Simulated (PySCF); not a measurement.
# [Pr(OH)2]2+: other functionals and bases at one geometry

One table from this session's results is given with a row withheld; the runs are named, their logs left out.

Method: several levels, as the steps say, no spin–orbit coupling; program: PySCF 2.14.0.

1 further run of the same task is left out (for a known fault of the program).

## Starting geometry

5 atoms, charge 2, spin multiplicity 1.

Bond lengths: Pr1–O2 1.920 Å, Pr1–H3 2.895 Å, Pr1–O4 1.920 Å, Pr1–H5 2.895 Å, O2–H3 0.985 Å, O4–H5 0.985 Å. Angles: O2–Pr1–H3 3.5°, O2–Pr1–O4 103.6°, O2–Pr1–H5 100.1°, H3–Pr1–O4 100.1°, H3–Pr1–H5 96.6°, O4–Pr1–H5 3.5°, Pr1–O2–H3 169.7°, Pr1–H3–O2 6.8°, Pr1–O4–H5 169.7°, Pr1–H5–O4 6.8°.

As a file:

```xyz
5
H2O2Pr
Pr    0.0000    0.0000   -0.7011
O     1.5084   -0.0340    0.4869
H     2.1611   -0.0484    1.2245
O    -1.5084    0.0340    0.4869
H    -2.1611    0.0484    1.2245
```

Formal oxidation states: Pr +4. Each metal's 1 4f electrons lie in its core potential, so multiplicities, spins and levels count the valence alone. An earlier session relaxed this geometry at PBE0, Pr lcecp-2-SVP with ECP47, O def2-SVP, H def2-SVP (singlet, point group C2v).

At PBE0 on the finer grid: E = -190.031521 Eh, frontier levels not given, since the 4f levels lie in the core, Mulliken charge on Pr1 +1.94 e, largest force component 0.015 eV/Å. 

Levels to run: CAM-B3LYP; HF; PBE0, TZVP. Hardware: 2 threads of Arm Neoverse V1, shared host.

Set-up of the first run:

Input file run.py (the lines that set the calculation):

```python
mol = gto.M(atom='''
Pr     0.00000     0.00000    -0.70107
O      1.50839    -0.03403     0.48685
H      2.16107    -0.04838     1.22446
O     -1.50839     0.03403     0.48685
H     -2.16107     0.04838     1.22446''',
    basis={'Pr': 'lcecp-2-SVP', 'O': 'def2-SVP', 'H': 'def2-SVP'},
    ecp={'Pr': 'lcecp-2-SVP'},
    charge=2, spin=0)
mf = dft.RKS(mol, xc='CAMB3LYP')
mf.grids.atom_grid = (75, 302)  # f atoms: unpruned, at least (60, 302)
mf = mf.density_fit()  # fitting sets: Pr AutoAux, O def2-universal-JKFIT, H def2-universal-JKFIT
mf.conv_tol = 1e-08; mf.max_cycle = 55
mf.kernel(dm0)  # dm0: the density of the relaxed state
```

Command:

```sh
$ OMP_NUM_THREADS=2 python run.py
```

Steps of the session up to this table: CAM-B3LYP; HF; PBE0, TZVP.

One of the session's tables, all rows but one given; the rest of the session is left out.

| level | charge on Pr1 (e) | dipole (D) | largest force component (eV/Å) |
| --- | --- | --- | --- |
| PBE0 (relaxed here) | 1.94 | 0.68 | 0.02 |
| CAM-B3LYP | 1.94 | 0.87 | 0.13 |
| HF | ? | ? | ? |
| PBE0, TZVP | 2.21 | 0.87 | 0.33 |

**Question.** Estimate the row for HF.

**Answer.** charge on Pr1 (e): 2.32; dipole (D): 2.02; largest force component (eV/Å): 0.75. In the column «charge on Pr1 (e)» it is the highest.

Times are on 2 threads of Arm Neoverse V1, shared host; the first row also made further properties. The dipole of a charged species depends on the origin, so these sizes hold for this origin alone.

The largest leftover force, 0.75 eV/Å with HF, stands at a geometry relaxed at another level. The Mulliken charge on Pr spans +1.94 to +2.32 e over the levels. With 4f in the core, its levels are missing from HOMO and gap, and its count is fixed, so no charge can pass from the ligands into it. Total energies of different levels can't be compared. Spin–orbit coupling is left out throughout.

Cost: 5 timed runs behind this (inputs of 5 atoms) took 1.5 to 34 s of wall time each (median 5.8 s), on 2 threads of Arm Neoverse V1. The machines were shared, so the times are rough.
